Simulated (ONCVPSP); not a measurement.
# Pseudopotential generation for tellurium: ONCV, PBE

Do these settings give a usable potential? It is generated, then checked for transferability, scattering, ghosts and hardness.

Program: ONCVPSP 4.0.1. Reference atom: PBE, scalar-relativistic, spherical and spin-unpolarised. All values are calculated.

## (1) The atom and the settings

The settings as typed:

- element: tellurium (Te, Z = 52)
- type: optimised norm-conserving Vanderbilt (ONCV)
- frozen core: [Ar] 3d10
- valence charge: 24
- reference configuration: 4s2 4p6 4d10 5s2 5p3 (charge +1)
- partial waves: 4s+5s: rc 1.10 bohr, ncon 4, nbas 7, qcut 9.3 1/bohr, 2 projectors; 4p+5p: rc 1.15 bohr, ncon 3, nbas 7, qcut 10.9 1/bohr, 2 projectors; 4d: rc 1.30 bohr, ncon 4, nbas 8, qcut 14.7 1/bohr, 3 projectors, debl 2 Ha
- local potential: polynomial inside 0.80 bohr (lpopt 5, dvloc0 6 Ha)
- core correction: Teter function, fcfact 3.5, rcfact 1.75

An earlier all-electron run gives the scale for the radii.

All-electron outer shells of the reference configuration (PBE, scalar-relativistic, ld1.x):

```
shell  level (eV)  outermost node (bohr)  outermost maximum (bohr)
   3p     -813.00                   0.13                      0.29
   3d     -569.15                      –                      0.24
   4s     -173.44                   0.38                      0.70
   4p     -123.46                   0.38                      0.74
   4d      -50.68                   0.36                      0.81
   5s      -23.44                   0.91                      1.77
   5p      -13.68                   1.00                      2.11
```

## (2) Generation

Te.dat reads:

```
# ATOM AND REFERENCE CONFIGURATION
# atsym  z   nc   nv     iexc    psfile
  Te 52.00    6    5        4      upf
#
#   n    l    f
    1    0    2.00
    2    0    2.00
    2    1    6.00
    3    0    2.00
    3    1    6.00
    3    2   10.00
    4    0    2.00
    4    1    6.00
    4    2   10.00
    5    0    2.00
    5    1    3.00
#
# PSEUDOPOTENTIAL AND OPTIMIZATION
# lmax
    2
#
#   l,   rc,      ep,       ncon, nbas, qcut
    0    1.10    0.00    4    7    9.30
    1    1.15    0.00    3    7   10.90
    2    1.30    0.00    4    8   14.70
#
# LOCAL POTENTIAL
# lloc, lpopt,  rc(5),   dvloc0
    4    5    0.80    6.00
#
# VANDERBILT-KLEINMAN-BYLANDER PROJECTORs
# l, nproj, debl
    0    2    3.10
    1    2    3.10
    2    3    2.00
#
# MODEL CORE CHARGE
# icmod, fcfact, rcfact
    3    3.50    1.75
#
# LOG DERIVATIVE ANALYSIS
# epsh1, epsh2, depsh
   -8.00    5.00    0.04
#
# OUTPUT GRID
# rlmax, drl
    6.00    0.01
#
# TEST CONFIGURATIONS
# ncnf
    4
# nvcnf
#   n    l    f
    5
    4    0    2.00
    4    1    6.00
    4    2   10.00
    5    0    2.00
    5    1    4.00
#
    5
    4    0    2.00
    4    1    6.00
    4    2   10.00
    5    0    2.00
    5    1    2.00
#
    5
    4    0    2.00
    4    1    6.00
    4    2   10.00
    5    0    2.00
    5    1    1.00
#
    5
    4    0    2.00
    4    1    6.00
    4    2   10.00
    5    0    0.00
    5    1    6.00
#
```

Command:

```sh
oncvpsp.x < Te.dat > Te.out
```

The output, Te.out (without the consistency checks and plot data):

```text
ONCVPSP  (Optimized Norm-Conservinng Vanderbilt PSeudopotential)
scalar-relativistic version 4.0.1

#   n    l    f        energy (Ha)
    1    0    2.00    -1.1626919E+03
    2    0    2.00    -1.7858157E+02
    2    1    6.00    -1.6034125E+02
    3    0    2.00    -3.5805954E+01
    3    1    6.00    -2.9877343E+01
    3    2   10.00    -2.0915683E+01
    4    0    2.00    -6.3738603E+00
    4    1    6.00    -4.5370239E+00
    4    2   10.00    -1.8623316E+00
    5    0    2.00    -8.6152193E-01
    5    1    3.00    -5.0283714E-01

Reference configufation results
  iterations    26
  all-electron total energy (Ha)   -6.79412405D+03

Begin loop to  construct optimized pseudo wave functions
and semi-local pseudopoentials for all angular momenta

Calculating optimized projector #   1

 for l=   0

    Fraction of norm inside rc  0.901398
    Optimizing pswf for qcut=   9.32 a_B^-1,  ecut=  43.39 Ha
    Residual kinetic energy error=  5.18D-04 Ha

    Energy error per electron        Cutoff
         Ha          eV             Ha
         0.01000     0.27211       33.34
         0.00100     0.02721       40.91
         0.00010     0.00272       92.09
         0.00001     0.00027      131.26

Calculating optimized projector #   2

 for l=   0

    Fraction of norm inside rc  0.064469
    Optimizing pswf for qcut=   9.32 a_B^-1,  ecut=  43.39 Ha
    Residual kinetic energy error=  4.06D-04 Ha

    Energy error per electron        Cutoff
         Ha          eV             Ha
         0.01000     0.27211       30.78
         0.00100     0.02721       40.07
         0.00010     0.00272       66.28
         0.00001     0.00027      122.14

Calculating optimized projector #   1

 for l=   1

    Fraction of norm inside rc  0.874854
    Optimizing pswf for qcut=  10.89 a_B^-1,  ecut=  59.34 Ha
    Residual kinetic energy error=  6.77D-06 Ha

    Energy error per electron        Cutoff
         Ha          eV             Ha
         0.01000     0.27211       20.63
         0.00100     0.02721       39.74
         0.00010     0.00272       49.83
         0.00001     0.00027       58.14

Calculating optimized projector #   2

 for l=   1

    Fraction of norm inside rc  0.044491
    Optimizing pswf for qcut=  10.89 a_B^-1,  ecut=  59.34 Ha
    Residual kinetic energy error=  3.91D-06 Ha

    Energy error per electron        Cutoff
         Ha          eV             Ha
         0.01000     0.27211       17.49
         0.00100     0.02721       24.51
         0.00010     0.00272       46.88
         0.00001     0.00027       56.05

   Wellstate for l =  2  n =  5
     eigenvalue =   0.1377
     asymptotic potential =   0.6377
     half-point radius =  3.3928

   Wellstate for l =  2  n =  6
     eigenvalue =   2.1377
     asymptotic potential =   2.6377
     half-point radius =  2.8973

Calculating optimized projector #   1

 for l=   2

    Fraction of norm inside rc  0.821429
    Optimizing pswf for qcut=  14.69 a_B^-1,  ecut= 107.92 Ha
    Residual kinetic energy error=  1.47D-08 Ha

    Energy error per electron        Cutoff
         Ha          eV             Ha
         0.01000     0.27211       44.20
         0.00100     0.02721       56.59
         0.00010     0.00272       67.79
         0.00001     0.00027       77.72

Calculating optimized projector #   2

 for l=   2

    Fraction of norm inside rc  0.052740
    Optimizing pswf for qcut=  14.69 a_B^-1,  ecut= 107.92 Ha
    Residual kinetic energy error=  7.14D-10 Ha

    Energy error per electron        Cutoff
         Ha          eV             Ha
         0.01000     0.27211       33.80
         0.00100     0.02721       47.26
         0.00010     0.00272       59.92
         0.00001     0.00027       71.10

Calculating optimized projector #   3

 for l=   2

    Fraction of norm inside rc  0.055579
    Optimizing pswf for qcut=  14.69 a_B^-1,  ecut= 107.92 Ha
    Residual kinetic energy error=  2.40D-09 Ha

    Energy error per electron        Cutoff
         Ha          eV             Ha
         0.01000     0.27211       37.20
         0.00100     0.02721       51.12
         0.00010     0.00272       63.75
         0.00001     0.00027       75.23

Construct Vanderbilt / Kleinmman-Bylander projectors

B matrix Hermiticity error, ll=   0
   1   2    1.3520E-03

  Orthonormal projector coefficients  2.5034E+01  3.8149E+00

B matrix Hermiticity error, ll=   1
   1   2    7.3462E-04

  Orthonormal projector coefficients  1.3698E+01  2.3035E+00

B matrix Hermiticity error, ll=   2
   1   2    2.8744E-04
   1   3   -5.9785E-04
   2   3    1.0624E-04

  Orthonormal projector coefficients  4.3367E+00  9.0712E-01  5.4958E-02

Model core correction analysis
  based on d2Exc/dn_idn_j

d2excae - all-electron derivatives

   -3.657712D-02   -3.356767D-02   -2.643479D-02   -3.185912D-03
   -1.999764D-03
   -3.356777D-02   -3.187493D-02   -2.643750D-02   -3.640418D-03
   -2.071735D-03
   -2.643496D-02   -2.643758D-02   -2.494351D-02   -6.745627D-03
   -3.609311D-03
   -3.185842D-03   -3.640267D-03   -6.745289D-03   -2.693732D-02
   -2.333111D-02
   -1.999762D-03   -2.071687D-03   -3.609107D-03   -2.333029D-02
   -2.508021D-02

d2excps - pseudofunction derivatives with no core correction

   -4.106403D-02   -3.716194D-02   -2.875870D-02   -3.951773D-03
   -2.422087D-03
   -3.716214D-02   -3.475693D-02   -2.859156D-02   -4.264333D-03
   -2.422276D-03
   -2.875896D-02   -2.859166D-02   -2.663180D-02   -7.039767D-03
   -3.813827D-03
   -3.951637D-03   -4.264207D-03   -7.039434D-03   -2.704552D-02
   -2.339228D-02
   -2.422111D-03   -2.422241D-03   -3.813626D-03   -2.339146D-02
   -2.511526D-02

rms 2nd derivative error    1.789297E-03

rmatch, rhocmatch    0.5052   54.3812

Teter function model core charge with specified parameters

d2excps - pseudofunction derivatives with core correction

   -2.894421D-02   -2.744443D-02   -2.289712D-02   -2.606450D-03
   -1.575907D-03
   -2.744444D-02   -2.673178D-02   -2.350617D-02   -3.241483D-03
   -1.750656D-03
   -2.289713D-02   -2.350616D-02   -2.313949D-02   -6.483175D-03
   -3.419671D-03
   -2.606352D-03   -3.241322D-03   -6.482834D-03   -2.684407D-02
   -2.328045D-02
   -1.575880D-03   -1.750594D-03   -3.419464D-03   -2.327964D-02
   -2.504783D-02

rms 2nd derivative error    2.877181E-03

Pseudoatom total energy -269.129711

Diagnostic tests using Vanderbilt-Kleinman-Bylander pseudopotentials
  1 or more projectors used as specified by nproj input data

   l    rcore       rmatch      e in        delta e   norm test  slope test

   0   1.1061986   1.1397852  -6.3738603  -0.0000062   1.0003060   1.0003082
   0   1.1061986   1.1397852  -0.8615219   0.0000356   1.0001209   1.0001031

   1   1.1535036   1.1885265  -4.5370239   0.0000169   1.0002795   1.0003086
   1   1.1535036   1.1885265  -0.5028371   0.0000269   1.0001312   1.0001112

   2   1.3001055   1.3395795  -1.8623316   0.0000104   1.0002116   1.0002515
   2   1.3001055   1.3395795   0.1376684   0.0000535   1.0004352   1.0004352
   2   1.3001055   1.3395795   2.1376684   0.0001754   1.0004808   1.0004808

 Testing for bound ghosts
   n   l    E NL Schr. Eq   E Basis Diag.   E Cutoff

   1   0       -6.373866       -6.373851    155.16
   2   0       -0.861486       -0.748976    155.16

   2   1       -4.537007       -4.537029    168.11
   3   1       -0.502810       -0.314776    168.11

   3   2       -1.862321       -1.862175    262.72

 Testing for highly-localized positive-energy ghosts
       l    <radius>/rc     E Basis Diag.   E Cutoff

       0        0.599818       11.402715    155.16  WARNING - GHOST(+)

Test configuration 0

   n   l     f        eae           eps        diff
   1   0  2.0000-1162.69189848
   2   0  2.0000 -178.58157394
   2   1  6.0000 -160.34125294
   3   0  2.0000  -35.80595409
   3   1  6.0000  -29.87734254
   3   2 10.0000  -20.91568308
   4   0  2.0000   -6.37386034   -6.37386649   -6.15D-06
   4   1  6.0000   -4.53702394   -4.53700700    1.69D-05
   4   2 10.0000   -1.86233163   -1.86232121    1.04D-05
   5   0  2.0000   -0.86152193   -0.86148638    3.56D-05
   5   1  3.0000   -0.50283714   -0.50281028    2.69D-05

    Total energies and differences
      AE_ref= -6.79412405D+03  AE_tst= -6.79412405D+03  dif=  0.00D+00
      PS_ref= -2.69129711D+02  PS_tst= -2.69129711D+02  dif= -3.98D-13
      PSP excitation error=  3.98D-13

Test configuration 1

   n   l     f        eae           eps        diff
   1   0  2.0000-1162.35542702
   2   0  2.0000 -178.24669001
   2   1  6.0000 -160.00617970
   3   0  2.0000  -35.47180848
   3   1  6.0000  -29.54318162
   3   2 10.0000  -20.58152409
   4   0  2.0000   -6.04114043   -6.04106648    7.39D-05
   4   1  6.0000   -4.20445660   -4.20439674    5.99D-05
   4   2 10.0000   -1.53071796   -1.53072546   -7.50D-06
   5   0  2.0000   -0.55523108   -0.55519995    3.11D-05
   5   1  4.0000   -0.21877984   -0.21876155    1.83D-05

    Total energies and differences
      AE_ref= -6.79412405D+03  AE_tst= -6.79448158D+03  dif= -3.58D-01
      PS_ref= -2.69129711D+02  PS_tst= -2.69487312D+02  dif= -3.58D-01
      PSP excitation error=  6.96D-05

Test configuration 2

   n   l     f        eae           eps        diff
   1   0  2.0000-1163.08063762
   2   0  2.0000 -178.96723614
   2   1  6.0000 -160.72726474
   3   0  2.0000  -36.19016583
   3   1  6.0000  -30.26158127
   3   2 10.0000  -21.29992836
   4   0  2.0000   -6.75512185   -6.75530895   -1.87D-04
   4   1  6.0000   -4.91791573   -4.91799821   -8.25D-05
   4   2 10.0000   -2.24124864   -2.24121186    3.68D-05
   5   0  2.0000   -1.20225398   -1.20222909    2.49D-05
   5   1  2.0000   -0.81967105   -0.81964378    2.73D-05

    Total energies and differences
      AE_ref= -6.79412405D+03  AE_tst= -6.79346532D+03  dif=  6.59D-01
      PS_ref= -2.69129711D+02  PS_tst= -2.68470834D+02  dif=  6.59D-01
      PSP excitation error= -1.44D-04

Test configuration 3

   n   l     f        eae           eps        diff
   1   0  2.0000-1163.51337061
   2   0  2.0000 -179.39520717
   2   1  6.0000 -161.15576470
   3   0  2.0000  -36.61586663
   3   1  6.0000  -30.68732196
   3   2 10.0000  -21.72568818
   4   0  2.0000   -7.17609758   -7.17658861   -4.91D-04
   4   1  6.0000   -5.33824560   -5.33849849   -2.53D-04
   4   2 10.0000   -2.65840698   -2.65834021    6.68D-05
   5   0  2.0000   -1.56894548   -1.56895807   -1.26D-05
   5   1  1.0000   -1.16154976   -1.16153957    1.02D-05

    Total energies and differences
      AE_ref= -6.79412405D+03  AE_tst= -6.79247682D+03  dif=  1.65D+00
      PS_ref= -2.69129711D+02  PS_tst= -2.67482099D+02  dif=  1.65D+00
      PSP excitation error= -3.84D-04

Test configuration 4

   n   l     f        eae           eps        diff
   1   0  2.0000-1162.45868572
   2   0  2.0000 -178.34831395
   2   1  6.0000 -160.10742993
   3   0  2.0000  -35.57488871
   3   1  6.0000  -29.64619061
   3   2 10.0000  -20.68444024
   4   0  2.0000   -6.14296498   -6.14322727   -2.62D-04
   4   1  6.0000   -4.30547135   -4.30551066   -3.93D-05
   4   2 10.0000   -1.62744425   -1.62734519    9.91D-05
   5   1  6.0000   -0.25810108   -0.25808812    1.30D-05

    Total energies and differences
      AE_ref= -6.79412405D+03  AE_tst= -6.79379430D+03  dif=  3.30D-01
      PS_ref= -2.69129711D+02  PS_tst= -2.68799952D+02  dif=  3.30D-01
      PSP excitation error= -1.14D-05
```

It took 6.8 s on 1 thread of Intel Xeon Platinum 8259CL at 2.50GHz, shared host.

Partial waves on a coarse radial grid (AE all-electron, PS pseudo):

```csv
r (bohr),4d AE,4d PS,4s AE,4s PS
0.065,-0.1707,0.0035,0.4456,0.0852
0.130,-0.4878,0.0268,0.1041,0.1818
0.195,-0.5961,0.0842,-0.5937,0.2980
0.260,-0.4647,0.1817,-0.7496,0.4364
0.325,-0.1914,0.3154,-0.4357,0.5932
0.390,0.1267,0.4729,0.0698,0.7590
0.455,0.4270,0.6376,0.5644,0.9210
0.520,0.6779,0.7921,0.9501,1.0649
0.585,0.8680,0.9224,1.1992,1.1774
0.650,0.9981,1.0197,1.3229,1.2483
0.715,1.0750,1.0811,1.3471,1.2720
0.780,1.1083,1.1082,1.3010,1.2480
0.845,1.1081,1.1062,1.2105,1.1823
0.910,1.0829,1.0809,1.0955,1.0846
0.975,1.0404,1.0389,0.9709,0.9683
1.040,0.9864,0.9855,0.8467,0.8462
1.105,0.9257,0.9252,0.7289,0.7287
1.170,0.8616,0.8613,0.6210,0.6208
1.235,0.7967,0.7965,0.5246,0.5245
1.300,0.7327,0.7326,0.4400,0.4399
1.365,0.6709,0.6708,0.3670,0.3669
1.430,0.6121,0.6120,0.3046,0.3045
1.495,0.5568,0.5567,0.2518,0.2517
1.560,0.5052,0.5051,0.2074,0.2073
1.625,0.4574,0.4573,0.1703,0.1702
1.690,0.4133,0.4133,0.1394,0.1394
```

Densities times 4π (e/bohr³); a dash where the program caps the true core:

```csv
r (bohr),pseudo valence,true core,model core
0.065,4.805,–,187.1
0.195,14.01,–,163.1
0.325,32.28,–,123.5
0.455,50.27,108.8,80.52
0.585,55.88,17.49,44.61
0.715,47.45,2.595,20.53
0.845,32.9,0.374,7.541
0.975,20,0.05428,2.06
1.105,11.49,0.008026,0.3566
1.235,6.652,0.001206,0.02188
1.365,4.054,0.0001843,0.001074
1.495,2.655,2.898e-05,0.003876
1.625,1.865,4.564e-06,0.001175
```

## (3) The configuration tests of the same run

Energies count from the reference configuration 4s2 4p6 4d10 5s2 5p3; the error is all-electron less pseudo.

```tsv
valence configuration	charge	ΔE all-electron (eV)	error AE − PS (meV)
4s2 4p6 4d10 5s2 5p4	0	-9.729	+1.9
4s2 4p6 4d10 5s2 5p2	+2	17.925	-3.9
4s2 4p6 4d10 5s2 5p1	+3	44.823	-10
4s2 4p6 4d10 5s0 5p6	0	8.973	-0.3
```

## (4) Scattering by logarithmic derivatives

Taken from the files of the generation run. The phase is arctan(r·R′/R) of the radial function R, unwrapped, with energies in Ha. A pole is an energy at which the radial function vanishes at the test radius. The pseudo phase is shifted by a multiple of π to meet the all-electron one at the reference energy. Levels narrower than the energy grid can be missing from the poles. The last column is the largest difference on the grid between −0.5 and +0.5 Ha.

| channel | radius (bohr) | reference (Ha) | poles AE | poles PS | window around the reference with phases within 0.05 rad (Ha) | largest difference near zero (rad) |
| --- | --- | --- | --- | --- | --- | --- |
| s | 1.12 | -0.86 | -4.70 | -4.70 | the whole range | 0.000 |
| p | 1.17 | -0.50 | -2.86 | -2.86 | the whole range | 0.000 |
| d | 1.32 | -1.86 | -0.54 | -0.54 | the whole range | 0.000 |

Phases (rad) along the scan:

```csv
E (Ha),d AE,d PS,p AE,p PS
-7.96,1.292,1.292,1.007,1.007
-7.24,1.266,1.266,0.819,0.819
-6.52,1.232,1.232,0.404,0.403
-5.80,1.184,1.184,-0.416,-0.416
-5.08,1.110,1.110,-1.052,-1.052
-4.36,0.980,0.980,-1.333,-1.333
-3.64,0.691,0.691,-1.476,-1.476
-2.92,-0.094,-0.094,-1.565,-1.565
-2.20,-1.011,-1.011,-1.630,-1.630
-1.48,-1.373,-1.373,-1.685,-1.685
-0.76,-1.536,-1.536,-1.736,-1.736
-0.04,-1.639,-1.639,-1.789,-1.789
0.68,-1.722,-1.722,-1.849,-1.849
1.40,-1.807,-1.807,-1.923,-1.924
2.12,-1.911,-1.911,-2.025,-2.026
2.84,-2.069,-2.069,-2.179,-2.180
3.56,-2.356,-2.356,-2.432,-2.437
4.28,-2.936,-2.936,-2.860,-2.874
5.00,-3.675,-3.674,-3.422,-3.445
```

## (5) Convergence and ghost test

From the same output: the cutoffs (Ha) at which the residual kinetic energy of the hardest occupied pseudo-wave falls to 1 and 0.1 mHa per electron are 57 Ha and 92 Ha.

The program's own ghost test: no bound ghost flagged; GHOST(+) flagged for s at 310.3 eV.

Cutoff (Ha) at which the first wave of each channel reaches a given error (Ha per electron):

```csv
error,s,p,d
1.0e-02,33.3,20.6,44.2
3.2e-03,37.4,24.5,50.7
1.0e-03,40.9,39.7,56.6
3.2e-04,55.2,45.2,62.6
1.0e-04,92.1,49.8,67.8
3.2e-05,103.9,53.5,73.1
1.0e-05,131.3,58.1,77.7
```

## (6) Results

| quantity | value |
| --- | --- |
| cutoffs for 1 and 0.1 mHa per electron, occupied waves | 57 Ha and 92 Ha |
| bound ghosts | none found |
| GHOST(+) flags | s at 310 eV |
| largest test error (AE − PS) | -10 meV, for 4s2 4p6 4d10 5s2 5p1 |
| largest phase difference near zero energy, channels read | 0.000 rad |
| rms error of d²Exc/dn², without and with the model core | 1.79 and 2.88 mHa |

What this shows: By total energies transferability is good: the largest error is 10 meV on 44.8 eV, for 4s2 4p6 4d10 5s2 5p1. It counts as hard, with 57 Ha needed at the looser tolerance. At the looser tolerance the 4d wave is the slowest; 4s needs 41 Ha. It is free of bound ghosts as far as tested. Near zero energy the phases of the channels with partial waves agree within 0.001 rad. The program also flags highly localised states, GHOST(+) (s). All of this concerns the isolated atom, not yet a solid.
